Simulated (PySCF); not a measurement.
# C₄H₁₂Si₂: runs on many settings, part 2 of 2

PySCF 2.14.0. Atoms count from 0. The steps go on from the part before.

### 4 J couplings: WP04/pcSseg-1

The job: settings as JSON, then the geometry in Å.

```
{"job": {"kind": "j", "xc": "WP04", "basis": "pcSseg-1", "scf": {"guess": "vsap", "aux": "def2-universal-jkfit"}}, "charge": 0, "multiplicity": 1}
C      3.574836     0.325179    -0.665603
C      2.596461     0.726882     0.129626
Si     1.211663    -0.370675     0.778802
C     -0.439588     0.234430     0.043300
C     -1.633318    -0.596056     0.515049
Si    -3.274871    -0.020477    -0.252166
H      3.652235    -0.698705    -0.994292
H      4.344771     0.990339    -1.027749
H      2.578910     1.769964     0.425609
H      1.159126    -0.270816     2.245648
H      1.444920    -1.767072     0.389122
H     -0.604068     1.280294     0.312275
H     -0.389559     0.206036    -1.047707
H     -1.691804    -0.547707     1.604267
H     -1.459645    -1.645650     0.268787
H     -3.201215    -0.158182    -1.709132
H     -3.503204     1.387127     0.084663
H     -4.374410    -0.838594     0.263204
```

Method: WP04/pcSseg-1 indirect spin-spin coupling, non-relativistic, gas phase.

Output:

```text
final grid: 133152 points
cycle   1  E = -744.2775299106  dE =  3.719e+00  |g| = 3.481e+00  |ddm| = 2.375e+01
cycle   2  E = -725.7405689065  dE =  1.854e+01  |g| = 8.133e+00  |ddm| = 2.448e+01
cycle   3  E = -748.2176549822  dE = -2.248e+01  |g| = 2.050e+00  |ddm| = 6.477e+00
cycle   4  E = -749.1401581334  dE = -9.225e-01  |g| = 9.693e-01  |ddm| = 2.133e+00
cycle   5  E = -749.3708876627  dE = -2.307e-01  |g| = 3.370e-01  |ddm| = 9.847e-01
cycle   6  E = -749.3920969984  dE = -2.121e-02  |g| = 2.082e-01  |ddm| = 4.133e-01
cycle   7  E = -749.4017589776  dE = -9.662e-03  |g| = 7.819e-02  |ddm| = 1.979e-01
cycle   8  E = -749.4033015795  dE = -1.543e-03  |g| = 1.735e-02  |ddm| = 7.041e-02
cycle   9  E = -749.4033720357  dE = -7.046e-05  |g| = 2.960e-03  |ddm| = 1.643e-02
cycle  10  E = -749.4033741869  dE = -2.151e-06  |g| = 1.074e-03  |ddm| = 4.765e-03
cycle  11  E = -749.4033744707  dE = -2.838e-07  |g| = 2.545e-04  |ddm| = 1.223e-03
cycle  12  E = -749.4033744868  dE = -1.612e-08  |g| = 6.619e-05  |ddm| = 2.733e-04
cycle  13  E = -749.4033744880  dE = -1.193e-09  |g| = 6.784e-06  |ddm| = 8.155e-05
cycle  14  E = -749.4033744880  dE = -1.296e-11  |g| = 2.929e-06  |ddm| = 1.141e-05
converged SCF energy = -749.4033744880

Indirect spin-spin couplings (Hz)
  i      j    bonds     total        FC       PSO       DSO        SD
  0 C    1 C    1     86.703    97.357   -10.788     0.135         -
  0 C    2 Si   2      1.203     1.381    -0.112     0.028    -0.094
  0 C    3 C    3      2.788     2.753     0.070    -0.034         -
  0 C    4 C    4      0.166     0.160     0.047    -0.041         -
  0 C    5 Si   5     -0.273    -0.274    -0.013     0.021    -0.007
  0 C    6 H    1    172.861   171.720     0.577     0.564         -
  0 C    7 H    1    172.382   171.298     0.559     0.525         -
  0 C    8 H    2    -10.316    -8.203    -1.591    -0.522         -
  0 C    9 H    3      4.981     5.151     0.174    -0.344         -
  0 C   10 H    3      1.362     1.506    -0.137    -0.008         -
  0 C   11 H    4     -0.225    -0.198     0.148    -0.175         -
  0 C   12 H    4     -0.235    -0.229     0.001    -0.008         -
  1 C    2 Si   1    -73.931   -74.675     2.208    -0.092    -1.372
  1 C    3 C    2      1.557     1.649    -0.107     0.015         -
  1 C    4 C    3      2.268     2.310     0.001    -0.043         -
  1 C    5 Si   4     -1.240    -1.266    -0.020     0.020     0.027
  1 C    6 H    2     -3.850    -1.912    -1.419    -0.520         -
  1 C    7 H    2     -8.036    -6.113    -1.344    -0.579         -
  1 C    8 H    1    158.747   157.396     0.565     0.786         -
  1 C    9 H    2      2.691     2.907    -0.059    -0.157         -
  1 C   10 H    2      3.770     4.102    -0.132    -0.201         -
  1 C   11 H    3      0.105     0.085    -0.076     0.096         -
  1 C   12 H    3      0.048    -0.003    -0.042     0.093         -
  2 Si   3 C    1    -67.555   -67.645     1.895    -0.095    -1.710
  2 Si   4 C    2      2.310     2.007     0.220    -0.014     0.096
  2 Si   5 Si   3     12.231    12.017     0.115    -0.022     0.120
  2 Si   6 H    3     -7.795    -7.839     0.038    -0.009     0.015
  2 Si   7 H    3    -14.392   -14.437    -0.251     0.299    -0.003
  2 Si   8 H    2     -5.158    -5.469     0.181     0.158    -0.028
  2 Si   9 H    1   -214.833  -215.016     0.764    -0.246    -0.335
  2 Si  10 H    1   -217.378  -217.580     0.803    -0.255    -0.347
  2 Si  11 H    2      5.571     5.474     0.163     0.072    -0.137
  2 Si  12 H    2      5.709     5.573     0.192     0.069    -0.125
  2 Si  13 H    3     -2.355    -2.422     0.087    -0.061     0.041
  2 Si  14 H    3     -2.752    -2.808     0.087    -0.070     0.040
  2 Si  15 H    4      0.399     0.420    -0.081     0.093    -0.033
  2 Si  16 H    4      0.402     0.429    -0.085     0.096    -0.039
  2 Si  17 H    4     -2.438    -2.471    -0.097     0.139    -0.009
  3 C    4 C    1     42.116    41.962    -0.068     0.222         -
  3 C    5 Si   2      2.713     2.385     0.229    -0.006     0.105
  3 C    6 H    4     -0.885    -0.824     0.042    -0.103         -
  3 C    7 H    4     -0.489    -0.451     0.153    -0.191         -
  3 C    8 H    3      0.093     0.084     0.002     0.006         -
  3 C    9 H    2      3.517     3.703    -0.029    -0.157         -
  3 C   10 H    2      3.763     3.957    -0.038    -0.156         -
  3 C   11 H    1    147.348   144.886     1.548     0.914         -
  3 C   12 H    1    148.170   145.743     1.512     0.916         -
  3 C   13 H    2     -4.138    -4.325     0.233    -0.047         -
  3 C   14 H    2     -4.032    -4.220     0.234    -0.047         -
  3 C   15 H    3      0.743     0.720     0.002     0.021         -
  3 C   16 H    3      0.854     0.825    -0.003     0.031         -
  3 C   17 H    3      4.544     4.741     0.165    -0.362         -
  4 C    5 Si   1    -66.959   -66.969     1.831    -0.077    -1.743
  4 C    7 H    5      0.165     0.204     0.143    -0.181         -
  4 C    9 H    3      0.587     0.559    -0.003     0.030         -
  4 C   10 H    3      0.619     0.591    -0.009     0.037         -
  4 C   11 H    2     -4.210    -4.394     0.231    -0.047         -
  4 C   12 H    2     -4.111    -4.294     0.231    -0.048         -
  4 C   13 H    1    147.314   144.853     1.578     0.883         -
  4 C   14 H    1    147.166   144.698     1.582     0.885         -
  4 C   15 H    2      2.449     2.635     0.001    -0.187         -
  4 C   16 H    2      2.456     2.642     0.004    -0.190         -
  4 C   17 H    2      3.488     3.691    -0.006    -0.196         -
  5 Si   9 H    4      0.435     0.460    -0.093     0.106    -0.038
  5 Si  10 H    4      0.356     0.378    -0.089     0.101    -0.034
  5 Si  11 H    3     -2.474    -2.548     0.060    -0.030     0.044
  5 Si  12 H    3     -2.782    -2.855     0.069    -0.041     0.044
  5 Si  13 H    2      5.548     5.436     0.137     0.126    -0.151
  5 Si  14 H    2      5.559     5.444     0.141     0.122    -0.147
  5 Si  15 H    1   -210.971  -211.119     0.657    -0.152    -0.358
  5 Si  16 H    1   -211.356  -211.506     0.659    -0.152    -0.358
  5 Si  17 H    1   -207.625  -207.784     0.660    -0.138    -0.363
  6 H    7 H    2     -0.693    -0.612     3.496    -3.577         -
  6 H    8 H    3     17.351    18.284     2.407    -3.340         -
  6 H    9 H    4     -1.591    -1.009     0.592    -1.175         -
  6 H   10 H    4      0.376    -0.026    -0.886     1.288         -
  6 H   11 H    5     -0.204     0.046     0.616    -0.866         -
  6 H   13 H    6     -0.196     0.018     0.404    -0.618         -
  6 H   17 H    7     -0.217    -0.033     0.244    -0.428         -
  7 H    8 H    3     11.910    12.349     0.212    -0.650         -
  7 H    9 H    4     -0.508    -0.100     0.904    -1.312         -
  7 H   10 H    4     -0.642    -0.367     0.972    -1.247         -
  7 H   13 H    6     -0.158     0.037     0.571    -0.766         -
  7 H   14 H    6     -0.162     0.009     0.508    -0.679         -
  7 H   17 H    7     -0.195    -0.005     0.351    -0.542         -
  8 H    9 H    3      0.145     0.278     0.269    -0.401         -
  8 H   10 H    3      5.282     6.210     1.409    -2.336         -
  8 H   11 H    4      0.249     0.009    -0.583     0.823         -
  8 H   13 H    5     -0.156    -0.004     0.345    -0.497         -
  8 H   14 H    5     -0.205     0.062     0.673    -0.940         -
  8 H   17 H    6     -0.242    -0.001     0.349    -0.590         -
  9 H   10 H    2      4.440     5.608     0.766    -1.934         -
  9 H   11 H    3      0.337     0.463     0.153    -0.279         -
  9 H   12 H    3      5.663     6.577     1.359    -2.274         -
  9 H   13 H    4      0.349    -0.084    -0.814     1.248         -
  9 H   14 H    4     -0.227    -0.101     0.198    -0.323         -
  9 H   17 H    5     -0.246    -0.059     0.315    -0.502         -
 10 H   11 H    3      5.525     6.450     1.347    -2.272         -
 10 H   12 H    3      0.196     0.340     0.146    -0.290         -
 10 H   13 H    4     -0.221    -0.089     0.211    -0.343         -
 10 H   14 H    4      0.364    -0.088    -0.867     1.319         -
 10 H   17 H    5     -0.233    -0.045     0.308    -0.496         -
 11 H   12 H    2    -16.234   -16.683     2.180    -1.731         -
 11 H   13 H    3      2.062     1.853     0.360    -0.152         -
 11 H   14 H    3     12.852    13.066     2.413    -2.628         -
 11 H   15 H    4     -0.267    -0.108     0.269    -0.428         -
 11 H   16 H    4      0.356    -0.085    -0.811     1.251         -
 11 H   17 H    4     -0.612     0.075     0.714    -1.401         -
 12 H   13 H    3     12.842    13.056     2.414    -2.627         -
 12 H   14 H    3      1.715     1.524     0.423    -0.232         -
 12 H   15 H    4      0.340    -0.095    -0.818     1.253         -
 12 H   16 H    4     -0.218    -0.106     0.182    -0.295         -
 12 H   17 H    4     -0.596     0.114     0.725    -1.435         -
 13 H   14 H    2    -16.371   -16.800     2.267    -1.839         -
 13 H   15 H    3      6.160     7.105     1.407    -2.352         -
 13 H   16 H    3      0.222     0.409     0.255    -0.442         -
 13 H   17 H    3      0.179     0.320     0.178    -0.320         -
 14 H   15 H    3      0.444     0.599     0.204    -0.359         -
 14 H   16 H    3      6.138     7.090     1.406    -2.358         -
 14 H   17 H    3      0.015     0.174     0.201    -0.360         -
 15 H   16 H    2      1.425     2.645     0.905    -2.125         -
 15 H   17 H    2      1.355     2.624     0.945    -2.214         -
 16 H   17 H    2      1.503     2.783     0.951    -2.231         -
```

Wall time 64 s (1 thread of Arm Neoverse V1, shared host); peak memory 0.99 GiB.

The basis is not made for couplings: without tight functions at the nuclei these values are rough.

A choice of the couplings up to four bonds, sorted by the number of bonds, with means over like pairs; isotopes 13C, 1H, 29Si:

| pair | bonds | J (Hz) | Fermi contact (Hz) | dihedral (°) |
| --- | --- | --- | --- | --- |
| Si2–H9 | 1 | -216.1 | -216.3 | – |
| Si5–H15 | 1 | -210.0 | -210.1 | – |
| C0–H6 | 1 | 172.9 | 171.7 | – |
| C0–H7 | 1 | 172.4 | 171.3 | – |
| C1–H8 | 1 | 158.7 | 157.4 | – |
| C3–H11 | 1 | 147.8 | 145.3 | – |
| C4–H13 | 1 | 147.2 | 144.8 | – |
| C0–C1 | 1 | 86.7 | 97.4 | – |
| C1–Si2 | 1 | -73.9 | -74.7 | – |
| H13–H14 | 2 | -16.4 | -16.8 | – |
| H11–H12 | 2 | -16.2 | -16.7 | – |
| C0–H8 | 2 | -10.3 | -8.2 | – |
| C1–H7 | 2 | -8.0 | -6.1 | – |
| Si2–H11 | 2 | 5.6 | 5.5 | – |
| Si5–H13 | 2 | 5.6 | 5.4 | – |
| Si2–H8 | 2 | -5.2 | -5.5 | – |
| H9–H10 | 2 | 4.4 | 5.6 | – |
| C4–H11 | 2 | -4.2 | -4.3 | – |
| H6–H8 | 3 | 17.4 | 18.3 | 180 |
| Si2–H7 | 3 | -14.4 | -14.4 | 179 |
| H11–H14 | 3 | 12.8 | 13.1 | -179 |
| Si2–Si5 | 3 | 12.2 | 12.0 | -179 |
| H7–H8 | 3 | 11.9 | 12.3 | 0 |
| Si2–H6 | 3 | -7.8 | -7.8 | -1 |
| H9–H12 | 3 | 5.6 | 6.5 | 177 |
| C0–H9 | 3 | 3.2 | 3.3 | – |
| C0–C3 | 3 | 2.8 | 2.8 | -114 |
| C1–Si5 | 4 | -1.2 | -1.3 | – |

The spin-dipole term was solved for some atoms only; pairs without it lack that part.

Shifts (revPBE/6-31++G**, unscaled) and these couplings together give the proton spectrum at 400 MHz below.

1H NMR δ 6.68 (ddt, J = 17.4, 11.9, 2.7 Hz, 1H), 6.42 (d, J = 11.9 Hz, 1H), 6.21 (d, J = 17.4 Hz, 1H), 4.36 (q, J = 2.3 Hz, 2H), 3.92 (t, J = 2.2 Hz, 3H), 1.07 (tt, J = 5.5, 2.0 Hz, 2H), 1.00 (tq, J = 5.5, 2.2 Hz, 2H). The letters are first-order; like nuclei with unlike couplings give more lines.

### 5 Shielding tensors: KT2/SBKJC-VDZ

Same as in step 4 but for these lines:

```diff
@@ -1,2 +1,2 @@
-{"job": {"kind": "j", "xc": "WP04", "basis": "pcSseg-1", "scf": {"guess": "vsap", "aux": "def2-universal-jkfit"}}, "charge": 0, "multiplicity": 1}
+{"job": {"kind": "nmr", "xc": "KT2", "basis": "SBKJC-VDZ", "pop": false, "scf": {"guess": "1e", "diis": false, "max_cycle": 60}}, "charge": 0, "multiplicity": 1}
 C      3.574836     0.325179    -0.665603
```

With the program's defaults for keys left out, this is: GIAO KT2/SBKJC-VDZ NMR shielding, non-relativistic, gas phase.

Output:

```text
final grid: 133152 points
cycle   1  E = 50.2460262776  dE =  5.969e+01  |g| = 6.137e+00  |ddm| = 1.008e+02
cycle   2  E = 20.0479529411  dE = -3.020e+01  |g| = 6.232e+00  |ddm| = 1.039e+02
cycle   3  E = 48.2063334441  dE =  2.816e+01  |g| = 5.467e+00  |ddm| = 7.741e+01
cycle   4  E = 45.6269412487  dE = -2.579e+00  |g| = 6.697e+00  |ddm| = 9.244e+01
cycle   5  E = 35.9179931355  dE = -9.709e+00  |g| = 5.404e+00  |ddm| = 7.791e+01
cycle   6  E = 58.1605418456  dE =  2.224e+01  |g| = 6.852e+00  |ddm| = 7.427e+01
cycle   7  E = 32.4843445121  dE = -2.568e+01  |g| = 5.304e+00  |ddm| = 6.368e+01
cycle   8  E = 62.0935381682  dE =  2.961e+01  |g| = 7.073e+00  |ddm| = 7.580e+01
cycle   9  E = 32.4348193212  dE = -2.966e+01  |g| = 5.243e+00  |ddm| = 8.196e+01
cycle  10  E = 62.5453080712  dE =  3.011e+01  |g| = 7.105e+00  |ddm| = 8.234e+01
[... 40 cycles left out ...]
cycle  51  E = 32.4353511480  dE = -3.012e+01  |g| = 5.242e+00  |ddm| = 8.250e+01
cycle  52  E = 62.5530756098  dE =  3.012e+01  |g| = 7.106e+00  |ddm| = 8.250e+01
cycle  53  E = 32.4353511480  dE = -3.012e+01  |g| = 5.242e+00  |ddm| = 8.250e+01
cycle  54  E = 62.5530756098  dE =  3.012e+01  |g| = 7.106e+00  |ddm| = 8.250e+01
cycle  55  E = 32.4353511480  dE = -3.012e+01  |g| = 5.242e+00  |ddm| = 8.250e+01
cycle  56  E = 62.5530756098  dE =  3.012e+01  |g| = 7.106e+00  |ddm| = 8.250e+01
cycle  57  E = 32.4353511480  dE = -3.012e+01  |g| = 5.242e+00  |ddm| = 8.250e+01
cycle  58  E = 62.5530756098  dE =  3.012e+01  |g| = 7.106e+00  |ddm| = 8.250e+01
cycle  59  E = 32.4353511480  dE = -3.012e+01  |g| = 5.242e+00  |ddm| = 8.250e+01
cycle  60  E = 62.5530756098  dE =  3.012e+01  |g| = 7.106e+00  |ddm| = 8.250e+01
SCF not converged, last energy = 62.5530756098
```

Run time: 31 s. Hardware: 1 thread of Arm Neoverse V1, shared host; peak memory 0.66 GiB.

Diagnosis: The SCF swings between two densities 30.12 Eh apart: plain iteration without DIIS overshoots. The remedy is to turn DIIS on. Numbers printed on the way are no properties of the molecule.

### 6 Summary of results

What follows sums up all 2 parts.

| quantity | value |
| --- | --- |
| 13C shifts against TMS (revPBE/6-31++G**) | 128.0, 125.2, 15.1, 9.3 ppm |
| 1H shifts against TMS (revPBE/6-31++G**, means over atoms taken as alike) | 6.68, 6.42, 6.21, 4.36, 3.92, 1.07, 1.00 ppm |
| 29Si shifts against TMS (revPBE/6-31++G**) | -25.5, -52.2 ppm |
| potential on the surface of density 0.002 e/bohr³, 1st and 99th percentile | -0.50 V and 0.80 V |
| largest coupling of the table (WP04/pcSseg-1) | 1J(Si,H) Si2–H9, -216.1 Hz (mean over like pairs) |
| property runs in this session | 4, of which 1 failed and 1 gave unsound results |

**Reading.** Single values in the summary come from the first sound run of each kind (WP04/pcSseg-1; revPBE/6-31++G**), which need not be the best level. At revPBE/6-31++G**: Shielding is most anisotropic at C1 (span 215 ppm, paramagnetic term -204 ppm). By nearest atom (revPBE/6-31++G**), the HOMO sits on C0, C3 about 16 % each; C1, C4 about 13 % each and the LUMO on C0, C1 about 29 % each; H6, H7 about 9 % each. In the run at WP04/pcSseg-1, the largest coupling of the table is Si2–H9 (mean over like pairs), -216.1 Hz, of which the Fermi-contact term gives -216.3 Hz. Couplings across rotatable bonds belong to this one conformer; where others are populated, the observed values are averages, and the simulated multiplets take (2 J gauche + J anti)/3 across rotating chain bonds. Couplings from bases without tight functions are rough.
